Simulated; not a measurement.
# CsPdCl3: one candidate structure, part 3 of 3

Aim: relax CsPdCl3 from this start, ilmenite type (R-3, No. 148), and see where it ends.

DFT PBE, scalar-relativistic, plane waves, PAW. The steps go on from the part before.

## Step 4: The relaxation

The input, input.yaml:

```yaml
crystal:
  lattice:
    - [3.4849612048, 2.0120432897, 7.5855616792]
    - [-3.4849612048, 2.0120432897, 7.5855616792]
    - [0.0, -4.0240865794, 7.5855616792]
  atoms:
    - { symbol: Cs, position: [0.1453711993, 0.1453711993, 0.1453711993] }
    - { symbol: Cs, position: [0.8546288007, 0.8546288007, 0.8546288007] }
    - { symbol: Pd, position: [0.3338659551, 0.3338659551, 0.3338659551], spin: 1.3 }
    - { symbol: Pd, position: [0.6661340449, 0.6661340449, 0.6661340449], spin: 1.3 }
    - { symbol: Cl, position: [0.5481702899, 0.9396266678, 0.3250923725], spin: 0.23 }
    - { symbol: Cl, position: [0.3250923725, 0.5481702899, 0.9396266678], spin: 0.23 }
    - { symbol: Cl, position: [0.9396266678, 0.3250923725, 0.5481702899], spin: 0.23 }
    - { symbol: Cl, position: [0.4518297101, 0.0603733322, 0.6749076275], spin: 0.23 }
    - { symbol: Cl, position: [0.6749076275, 0.4518297101, 0.0603733322], spin: 0.23 }
    - { symbol: Cl, position: [0.0603733322, 0.6749076275, 0.4518297101], spin: 0.23 }
basis:
  ecutwfc: 420
kpoints:
  mp_grid: { grid: [6, 6, 6] }
hamiltonian:
  xc: pbe
scf:
  occupations: { method: gaussian, width: 0.02 }
output:
  forces: true
  stress: true
  eigenvalues: true
  populations: true
magnetization:
  spin_polarized: true
relax:
  adjacent_minimum: "off"
  f_tol: 0.01
  max_steps: 80
  cell: { stress_tol: 0.05 }
```

Command:

```sh
dft run input.yaml --threads 1 --pin off --max-ram 2560MiB --backend cpu --events-out ev --progress --plain --runs-dir out
```

The log of the run:

```text
Warning: RAYON_NUM_THREADS=1 ignored (pool sized by the plan → 1); use --threads N
Engine: dft, aarch64-unknown-linux-gnu
Pseudopotentials: kind: paw
Pseudopotential: Cs, paw, valence charge 9, recommended cutoff 420 eV (normal), Cs.paw
Pseudopotential: Pd, paw, valence charge 18, recommended cutoff 420 eV (normal), Pd.paw
Pseudopotential: Cl, paw, valence charge 7, recommended cutoff 420 eV (normal), Cl.paw
Functional definition: PBE
  parameter kappa = 0.804
  parameter beta = 0.06672455060314922
  exchange = pbe_x(kappa = kappa, mu = beta*pi^2/3)
  correlation = pbe_c(beta = beta)
Crystal: 10 atoms, lattice volume = 319.135 Å³
Basis set: ecut = 420 eV, 6241 PW (Γ), exchange–correlation on 120×120×120 points (8 copies of the dense FFT grid, shifted against one another)
Bands: 60, of which v1, the nominal top of the filled ones, is band 48 counted from 1 (47 counted from 0)
Symmetry: 6 space group operations
Space group: R-3 (ITA 148), of the structure as read, at distance tolerance 6.8e-5 Å
Magnetic group: BNS 148.17 (UNI 1247), of the structure as read, at distance tolerance 6.8e-5 Å
k-points: 40 of 216
Non-local potential: Cs, projectors of the file, l = 0: 3, l = 1: 2, l = 2: 2, l = 3: 2
Non-local potential: Pd, projectors of the file, l = 0: 2, l = 1: 2, l = 2: 2, l = 3: 1
Non-local potential: Cl, projectors of the file, l = 0: 2, l = 1: 2, l = 2: 2
PAW form: soft (Blöchl's): semilocal exchange-correlation on the pseudo side does not see the compensation charge
PAW one-centre angular grid: Cs, 194 points (default); XC on 64 Gauss nodes
PAW one-centre angular grid: Pd, 590 points (default); XC on 64 Gauss nodes
PAW one-centre angular grid: Cl, 110 points (default); XC on 64 Gauss nodes
Initial density: superposition of atomic densities (chi_scale 0.1, normalization cell, long waves kept (reshape's long-wave potential 0.14 eV rms))
Starting moments: Σ|m| = 3.98 μB on 8 of 10 sites
Initial wavefunctions: pseudopotential atomic-orbital guess
Functional: x = pbe(κ = 0.804, μ = 0.2195149727645171), c = pbe(β = 0.06672455060314922)
SCF iter   1: F=—  HF=-31790.025018 eV  |F-HF|=—  |Δ(HF+E_count)|=         —  Δρ=8.58e-2 (↑8.17e-2 ↓8.58e-2)  dr2=3.09e2  dr2_m=2.69e-1  M=3.604 μB ∫|m|=3.667 μB  β_m=0.30  ethr=3.10e-3  ⟨swp⟩=9.4  Hψ=22594  notcnv=0
preconditioner: auto → Kerker (q_TF=auto, 2.233 Å⁻¹)  [metal: Δε(μ)=0.005 eV  Ē_g=8.616 eV  σ=0.020 eV  W_gap=0.14  n_scr=64 (ndim 8)  ℏωp=18.1 eV  f_vac=0.108  D(μ)=23.73/eV (n_scr^D=248)]
spin=Collinear: Kerker preconditioning applied to the charge; magnetization (m = ρ↑ − ρ↓) channel mixes plain (no charge-response kernel on spin).
SCF iter   2: F=—  HF=-31777.535917 eV  |F-HF|=—  |Δ(HF+E_count)|=    1.25e1  Δρ=4.05e-2 (↑2.05e-2 ↓4.05e-2)  dr2=1.36e1  dr2_m=7.42e-1  M=2.599 μB ∫|m|=2.617 μB  β_m=0.30  ethr=3.10e-3  ⟨swp⟩=3.5  Hψ=11617  notcnv=0  defer=424
SCF iter   3: F=—  HF=-31775.755399 eV  |F-HF|=—  |Δ(HF+E_count)|=    1.78e0  Δρ=2.23e-2 (↑1.32e-2 ↓2.23e-2)  dr2=7.15e0  dr2_m=4.20e-1  M=3.665 μB ∫|m|=3.684 μB  β_m=1.00  ethr=3.10e-3  ⟨swp⟩=2.0  Hψ=9681  notcnv=0  defer=469
SCF iter   4: F=—  HF=-31774.632826 eV  |F-HF|=—  |Δ(HF+E_count)|=    1.12e0  Δρ=1.30e-2 (↑5.57e-3 ↓1.30e-2)  dr2=4.20e0  dr2_m=7.96e-2  M=4.000 μB ∫|m|=4.058 μB  β_m=0.30  ethr=3.10e-3  ⟨swp⟩=3.2  Hψ=10038  notcnv=0  defer=462
SCF iter   5: F=—  HF=-31773.928757 eV  |F-HF|=—  |Δ(HF+E_count)|=   7.04e-1  Δρ=6.71e-3 (↑6.04e-3 ↓6.71e-3)  dr2=1.42e0  dr2_m=1.93e-2  M=4.000 μB ∫|m|=4.062 μB  β_m=1.00  ethr=3.10e-3  ⟨swp⟩=4.5  Hψ=6607  notcnv=0  defer=462
SCF iter   6: F=—  HF=-31773.592812 eV  |F-HF|=—  |Δ(HF+E_count)|=   3.36e-1  Δρ=4.74e-3 (↑3.07e-3 ↓4.74e-3)  dr2=3.14e-1  dr2_m=1.27e-2  M=4.000 μB ∫|m|=4.074 μB  β_m=0.30  ethr=1.48e-3  ⟨swp⟩=3.5  Hψ=6948  notcnv=0  defer=588
SCF iter   7: F=—  HF=-31773.551251 eV  |F-HF|=—  |Δ(HF+E_count)|=   4.16e-2  Δρ=2.24e-3 (↑2.24e-3 ↓1.58e-3)  dr2=1.02e-1  dr2_m=2.76e-3  M=4.000 μB ∫|m|=4.076 μB  β_m=0.30  ethr=3.27e-4  ⟨swp⟩=3.7  Hψ=6801  notcnv=0  defer=594
SCF iter   8: F=—  HF=-31773.564072 eV  |F-HF|=—  |Δ(HF+E_count)|=   1.28e-2  Δρ=2.34e-3 (↑2.34e-3 ↓1.85e-3)  dr2=9.26e-2  dr2_m=5.75e-4  M=4.000 μB ∫|m|=4.078 μB  β_m=0.30  ethr=1.06e-4  ⟨swp⟩=2.9  Hψ=5983  notcnv=0  defer=585
Mixer restart at iter 8: flushing history
spin-set hold released at iteration 8 (site moments contracting): the magnetisation degrees of freedom join the quasi-Newton model from the next iteration; the mixer history was flushed
SCF iter   9: F=—  HF=-31773.563991 eV  |F-HF|=—  |Δ(HF+E_count)|=   8.10e-5  Δρ=1.58e-3 (↑1.58e-3 ↓1.01e-3)  dr2=4.52e-2  dr2_m=1.16e-3  M=4.000 μB ∫|m|=4.079 μB  β_m=0.49  ethr=9.64e-5  ⟨swp⟩=1.7  Hψ=4447  notcnv=0  defer=580
SCF iter  10: F=—  HF=-31773.569186 eV  |F-HF|=—  |Δ(HF+E_count)|=   5.19e-3  Δρ=6.22e-4 (↑6.22e-4 ↓5.89e-4)  dr2=1.99e-2  dr2_m=3.63e-4  M=4.000 μB ∫|m|=4.082 μB  β_m=0.75  ethr=4.70e-5  ⟨swp⟩=3.1  Hψ=4847  notcnv=0  defer=580
SCF iter  11: F=—  HF=-31773.570047 eV  |F-HF|=—  |Δ(HF+E_count)|=   8.61e-4  Δρ=3.01e-4 (↑3.01e-4 ↓2.59e-4)  dr2=4.92e-3  dr2_m=4.61e-5  M=4.000 μB ∫|m|=4.086 μB  β_m=0.87  ethr=2.08e-5  ⟨swp⟩=3.1  Hψ=7397  notcnv=0  defer=585
SCF iter  12: F=—  HF=-31773.569388 eV  |F-HF|=—  |Δ(HF+E_count)|=   6.58e-4  Δρ=2.03e-4 (↑8.33e-5 ↓2.03e-4)  dr2=6.23e-4  dr2_m=3.23e-5  M=4.000 μB ∫|m|=4.087 μB  β_m=0.94  ethr=5.13e-6  ⟨swp⟩=3.0  Hψ=7402  notcnv=0  defer=584
SCF iter  13: F=—  HF=-31773.569368 eV  |F-HF|=—  |Δ(HF+E_count)|=   2.05e-5  Δρ=3.99e-5 (↑3.73e-5 ↓3.99e-5)  dr2=5.88e-5  dr2_m=2.58e-7  M=4.000 μB ∫|m|=4.086 μB  β_m=0.97  ethr=6.49e-7  ⟨swp⟩=2.2  Hψ=6954  notcnv=0  defer=575
SCF iter  14: F=—  HF=-31773.569372 eV  |F-HF|=—  |Δ(HF+E_count)|=   4.31e-6  Δρ=1.91e-5 (↑1.50e-5 ↓1.91e-5)  dr2=1.48e-5  dr2_m=1.52e-7  M=4.000 μB ∫|m|=4.086 μB  β_m=0.98  ethr=6.12e-8  ⟨swp⟩=2.0  Hψ=6853  notcnv=0  defer=575
SCF iter  15: F=—  HF=-31773.569376 eV  |F-HF|=—  |Δ(HF+E_count)|=   3.97e-6  Δρ=8.46e-6 (↑7.62e-6 ↓8.46e-6)  dr2=3.95e-6  dr2_m=6.92e-9  M=4.000 μB ∫|m|=4.086 μB  β_m=0.99  ethr=1.54e-8  ⟨swp⟩=2.0  Hψ=6750  notcnv=0  defer=575
SCF iter  16: F=—  HF=-31773.569376 eV  |F-HF|=—  |Δ(HF+E_count)|=   1.45e-7  Δρ=3.65e-6 (↑3.65e-6 ↓3.55e-6)  dr2=4.37e-7  dr2_m=3.90e-9  M=4.000 μB ∫|m|=4.086 μB  β_m=1.00  ethr=4.12e-9  ⟨swp⟩=2.0  Hψ=6672  notcnv=0  defer=575
SCF iter  17: F=—  HF=-31773.569377 eV  |F-HF|=—  |Δ(HF+E_count)|=   1.62e-7  Δρ=2.77e-6 (↑1.63e-6 ↓2.77e-6)  dr2=1.11e-7  dr2_m=2.72e-9  M=4.000 μB ∫|m|=4.086 μB  β_m=1.00  ethr=4.55e-10  ⟨swp⟩=2.0  Hψ=7239  notcnv=0  defer=575
SCF iter  18: F=-31773.569377 eV  HF=-31773.569377 eV  |F-HF|=5.11e-9  |Δ(HF+E_count)|=   2.71e-8  Δρ=6.25e-7 (↑4.61e-7 ↓6.25e-7)  dr2=1.00e-8  dr2_m=1.17e-10  M=4.000 μB ∫|m|=4.086 μB  ethr=1.04e-10  ⟨swp⟩=15.7  Hψ=26318  notcnv=0
SCF 1 converged in 18 iterations: F = -31773.569377 eV  dr2 = 1.00e-8
relax step   1: F+E_penalty+E_count = -31773.56937664 eV  Δ(F+E_penalty+E_count) = +0.000e0 eV  max|allowed force component| = 5.565e-3 eV/Å  Δτ_max = 0.0000 Å  P = +0.040 GPa  Ω = 319.135 Å³  (18 SCF iters, dr2 threshold 1.00e-7 eV, accepted)
[... 14 lines left out ...]
relax step   2: F+E_penalty+E_count = -31773.56966976 eV  Δ(F+E_penalty+E_count) = -2.931e-4 eV  max|allowed force component| = 3.483e-3 eV/Å  Δτ_max = 0.0031 Å  P = +0.009 GPa  Ω = 319.513 Å³  energy of the carried Pulay correction = -2.502e-5 eV  (6 SCF iters, dr2 threshold 2.48e-8 eV, accepted)
[... 12 lines left out ...]
relax step   3: F+E_penalty+E_count = -31773.56969627 eV  Δ(F+E_penalty+E_count) = -2.651e-5 eV  max|allowed force component| = 3.475e-3 eV/Å  Δτ_max = 0.0000 Å  P = +0.009 GPa  Ω = 319.513 Å³  stress off target by 2.83e-2 GPa  SCF on the basis re-selected at this cell (its energy is not comparable with the rows above)  (6 SCF iters)
basis re-selected at this cell: Δ(F+E_penalty+E_count) = -2.651e-5 eV, ΔP = -0.000 GPa vs the last step (what re-selecting the basis moved, of the pressure what is left beyond the Pulay correction that the steps carried, after the strain that the cell walked since its last selection, with what the two solves' SCF thresholds leave and, on support functions, any second-order correction that the steps lacked; it is no measure of the basis error at this ecutwfc). This SCF's stress stands 2.83e-2 GPa from its target on what of the cell is left free (relax.cell.stress_tol is 5.00e-2 GPa) and its largest allowed force component is 3.47e-3 eV/Å (relax.f_tol is 1.00e-2 eV/Å): within both
SCF converged after 6 iterations
Magnetization: 4.0000 μB (50.0000 up, 46.0000 down)
Absolute magnetization: 4.0854 μB (∫|ρ↑−ρ↓|, with the PAW one-centre terms)
Spin contamination: 0.0037 ħ² per cell (⟨S²⟩ above its minimum at these occupations)
Per-site moments (μB) at R_I (Å): [(0.01020630063892347, 1.363309515012553), (0.010206300638923462, 1.3633095150125525), (1.1811293708770554, 1.0642306342694223), (1.181129370877055, 1.0642306342694208), (0.2119726519947249, 1.0642306342694223), (0.21197265199472476, 1.0642306342694223), (0.21197265199472506, 1.0642306342694228), (0.21197265199472468, 1.0642306342694214), (0.21197265199472456, 1.0642306342694217), (0.21197265199472456, 1.0642306342694208)]
Free energy (F): -31773.569696 eV
Harris-Foulkes:  -31773.569696 eV  (|F-HF|=1.16e-10)
Internal energy: -31773.569696 eV  (E = F + TS)
E sigma→0 (E₀):  -31773.569696 eV
Fermi energy:    4.042340 eV
--- Per-component energies (eV) ---
  E_band       = -1041.566207
  E_kinetic    = 2268.565010
  E_local      = -10893.081263  (includes V_loc(G=0)·N_el)
  E_nonlocal   = 671.310532
  E_hartree    = 4497.153926
  E_xc         = -1323.687059
  E_vxc        = -1401.269561  (∫ρ·V_xc dr)
  E_paw        = -21590.456853  (= ΣΔE_a)
  E_vpaw       = -681.399699  (= ΣTr[D̂ρ^β])
  E_aug_tail   = 0.000939  (compensation charges beyond the density's cutoff)
  E_ewald      = -5403.374927
  E_smearing   = -0.000000  (= −TS)
  E_closure    = 0.000000  (closes the sum)
  Σ components = -31773.569696   (vs F -31773.569696, Δ=0.00e0)
--- Forces (eV/Å), atoms counted from 1 ---
  atom   1  Cs     0.00000000     0.00000000    -0.00177129
  atom   2  Cs     0.00000000    -0.00000000     0.00177129
  atom   3  Pd    -0.00000000     0.00000000    -0.00005438
  atom   4  Pd     0.00000000    -0.00000000     0.00005438
  atom   5  Cl     0.00039119    -0.00264229     0.00347478
  atom   6  Cl     0.00209270     0.00165993     0.00347478
  atom   7  Cl    -0.00248389     0.00098237     0.00347478
  atom   8  Cl    -0.00039119     0.00264229    -0.00347478
  atom   9  Cl    -0.00209270    -0.00165993    -0.00347478
  atom  10  Cl     0.00248389    -0.00098237    -0.00347478
  max |Σ_I F_I| component: 1.08e-18 eV/Å
--- Stress (GPa, compression-positive) ---
       -0.001026      -0.000000       0.000000
        0.000000      -0.001026       0.000000
        0.000000       0.000000       0.028271
  P = ⅓ Tr σ = 0.0087 GPa (0.087 kbar)
--- Band table (eV; the first three rows and the last of 80) ---
  k-point 0 ↑: bands = ["-80.6965", "-80.6965", "-46.4321", "-46.4318", "-46.4311", "-46.4311", "-46.4297", "-46.4297", "-17.0204", "-16.9126", "-11.0081", "-10.6503", "-10.6503", "-10.5947", "-10.4797", "-10.4797", "-4.1744", "-4.1744", "-3.7796", "-3.7682", "-3.6711", "-3.6711", "-0.7995", "-0.5767", "-0.5767", "-0.5588", "-0.1650", "-0.1650", "-0.0269", "-0.0269", "0.3439", "0.5157", "0.5157", "1.3111", "1.5119", "1.5119", "1.6782", "1.6782", "1.7045", "1.8255", "1.9101", "2.3947", "2.3947", "2.4680", "2.5685", "2.5685", "3.3071", "3.3071", "3.7249", "3.7249", "7.2017", "9.0610", "9.2886", "9.2886", "9.5706", "9.6281", "9.6281", "10.1180", "10.5197", "10.8197"]
[... 3 lines left out ...]
--- Relaxed structure (2 steps of the walk, 2 accepted, 1 SCFs on fresh bases) ---
  F+E_penalty+E_count = -31773.56969627 eV   max|allowed force component| = 3.475e-3 eV/Å   (the final SCF, on the basis selected at the relaxed cell)
  cell:  # Å, volume = 319.5133 Å³
    - [3.4834223956734705, 2.011154857843249, 7.6012683117601565]
    - [-3.4834223956734705, 2.011154857843249, 7.6012683117601565]
    - [8.915383936796922e-19, -4.0223097156864975, 7.6012683117601565]
  atoms:
    - { symbol: Cs, position: [0.1454159250310975, 0.1454159250310975, 0.1454159250310975] }
    - { symbol: Cs, position: [0.8545840749689024, 0.8545840749689024, 0.8545840749689024] }
    - { symbol: Pd, position: [0.33392095454818543, 0.33392095454818543, 0.3339209545481854] }
    - { symbol: Pd, position: [0.6660790454518146, 0.6660790454518146, 0.6660790454518145] }
    - { symbol: Cl, position: [0.5476565160893377, 0.9397269758396996, 0.3253942220966283] }
    - { symbol: Cl, position: [0.32539422209662816, 0.5476565160893377, 0.9397269758396994] }
    - { symbol: Cl, position: [0.9397269758396994, 0.32539422209662816, 0.5476565160893377] }
    - { symbol: Cl, position: [0.45234348391066215, 0.06027302416030034, 0.6746057779033715] }
    - { symbol: Cl, position: [0.6746057779033716, 0.45234348391066204, 0.06027302416030039] }
    - { symbol: Cl, position: [0.06027302416030034, 0.6746057779033716, 0.45234348391066204] }
--- Löwdin populations: 10 sites ---
  site symbol       q [e]    m [muB]
     0     Cs      8.1998     0.0077
     1     Cs      8.1998     0.0077
     2     Pd     16.7827     1.1295
     3     Pd     16.7827     1.1295
     4     Cl      7.5749     0.2806
     5     Cl      7.5749     0.2806
     6     Cl      7.5749     0.2806
     7     Cl      7.5749     0.2806
     8     Cl      7.5749     0.2806
     9     Cl      7.5749     0.2806
  spilling = 0.006101 (of n_electrons = 96.000000)
```

Run time: 5.3 min. Hardware: 1 thread of Arm Neoverse V2, shared host; peak memory 1.3 GiB.

Relaxation path:

```csv
step,energy from step 1 (eV/cell),largest force component (eV/Å),pressure (GPa),volume (Å³)
1,0.0000,0.0056,0.04,319.13
2,-0.0003,0.0035,0.01,319.51
3,-0.0003,0.0035,0.01,319.51
```

Step 1 is the start. Step 3 repeats the geometry before it on a plane-wave basis chosen anew for that cell, so its energy need not be comparable with the rows above.

Lengths and angles in the start's conventional setting:

|  | before | after | change |
| --- | --- | --- | --- |
| a (Å) | 6.970 | 6.967 | 0.0 % |
| b (Å) | 6.970 | 6.967 | 0.0 % |
| c (Å) | 22.757 | 22.804 | +0.2 % |
| volume (Å³/atom) | 31.91 | 31.95 | +0.1 % |
| shortest distance (Å) | 2.579 | 2.580 | 0.0 % |
| space group (0.01 Å) | R-3 | R-3 | same |

Forces and stress were held to the start's 6 operations: a distortion of lower symmetry was not tested.

Per atom:

| atom | moment in the atom's sphere (μB) | Löwdin electrons |
| --- | --- | --- |
| Cs1 | 0.01 | 8.20 |
| Cs2 | 0.01 | 8.20 |
| Pd3 | 1.18 | 16.78 |
| Pd4 | 1.18 | 16.78 |
| Cl5 | 0.21 | 7.57 |
| Cl6 | 0.21 | 7.57 |
| Cl7 | 0.21 | 7.57 |
| Cl8 | 0.21 | 7.57 |
| Cl9 | 0.21 | 7.57 |
| Cl10 | 0.21 | 7.57 |

The Löwdin counts miss 0.59 of the 96 electrons, which the atomic orbitals do not span, so they are no charges.

## Step 5: A run with other settings

The input, input.yaml:

```yaml
crystal:
  lattice:
    - [3.4834223957, 2.0111548578, 7.6012683118]
    - [-3.4834223957, 2.0111548578, 7.6012683118]
    - [0.0, -4.0223097157, 7.6012683118]
  atoms:
    - { symbol: Cs, position: [0.145415925, 0.145415925, 0.145415925] }
    - { symbol: Cs, position: [0.854584075, 0.854584075, 0.854584075] }
    - { symbol: Pd, position: [0.3339209545, 0.3339209545, 0.3339209545], spin: 1.3 }
    - { symbol: Pd, position: [0.6660790455, 0.6660790455, 0.6660790455], spin: 1.3 }
    - { symbol: Cl, position: [0.5476565161, 0.9397269758, 0.3253942221], spin: 0.23 }
    - { symbol: Cl, position: [0.3253942221, 0.5476565161, 0.9397269758], spin: 0.23 }
    - { symbol: Cl, position: [0.9397269758, 0.3253942221, 0.5476565161], spin: 0.23 }
    - { symbol: Cl, position: [0.4523434839, 0.0602730242, 0.6746057779], spin: 0.23 }
    - { symbol: Cl, position: [0.6746057779, 0.4523434839, 0.0602730242], spin: 0.23 }
    - { symbol: Cl, position: [0.0602730242, 0.6746057779, 0.4523434839], spin: 0.23 }
basis:
  ecutwfc: 420
kpoints:
  mp_grid: { grid: [6, 6, 6] }
hamiltonian:
  xc: pbe
scf:
  occupations: { method: gaussian, width: 0.02 }
  max_iter: 75
output:
  forces: true
  eigenvalues: true
  stress: true
magnetization:
  spin_polarized: true
accuracy: 2.5
```

Command:

```sh
dft run input.yaml --threads 1 --pin off --max-ram 2560MiB --backend cpu --events-out ev --progress --plain --runs-dir out
```

The log of the run:

```text
Error: YAML parse error: error: line 32 column 1: unknown variant `2.5`, expected one of low, medium, high
  --> <input>:32:1
   |
30 | magnetization:
31 |   spin_polarized: true
32 | accuracy: 2.5
   | ^ unknown variant `2.5`, expected one of low, medium, high
```

It took 0.02 s on 1 thread of Arm Neoverse V2, shared host; peak memory 0.022 GiB.

## Step 6: Diagnosis

The program refused the input before any cycle. The line that matters: «line 32 column 1: unknown variant `2.5`, expected one of low, medium, high»

In the input, accuracy is 2.5. The parser can't turn the typed value into what the key holds.

Remedy: delete accuracy (the default then holds).

## Step 7: Results

What follows sums up all 3 parts. Changes of volume or cell count from the first structure of part 1.

Formation energies count from the elements, computed with the same settings in runs not shown here.

```
                          quantity                                                                        value
               cell (conventional)  a = 6.967 Å, b = 6.967 Å, c = 22.804 Å, α = 90.00°, β = 90.00°, γ = 120.00°
                       space group                                                                R-3 (No. 148)
                            volume                                                                31.95 Å³/atom
                   gap on the mesh                                                                      0.37 eV
formation energy from the elements                                                               -0.967 eV/atom
                    largest moment                                                                      1.18 μB
```

What this shows: The space group stayed R-3, and from the first guess the volume went from 32.62 to 31.95 Å³/atom. With -0.97 eV/atom it lies under the elements, which doesn't yet make it stable against other compounds of them.

The gaps are Kohn-Sham values of a semilocal functional, not quasiparticle or optical gaps. Such gaps usually fall short of the measured ones.
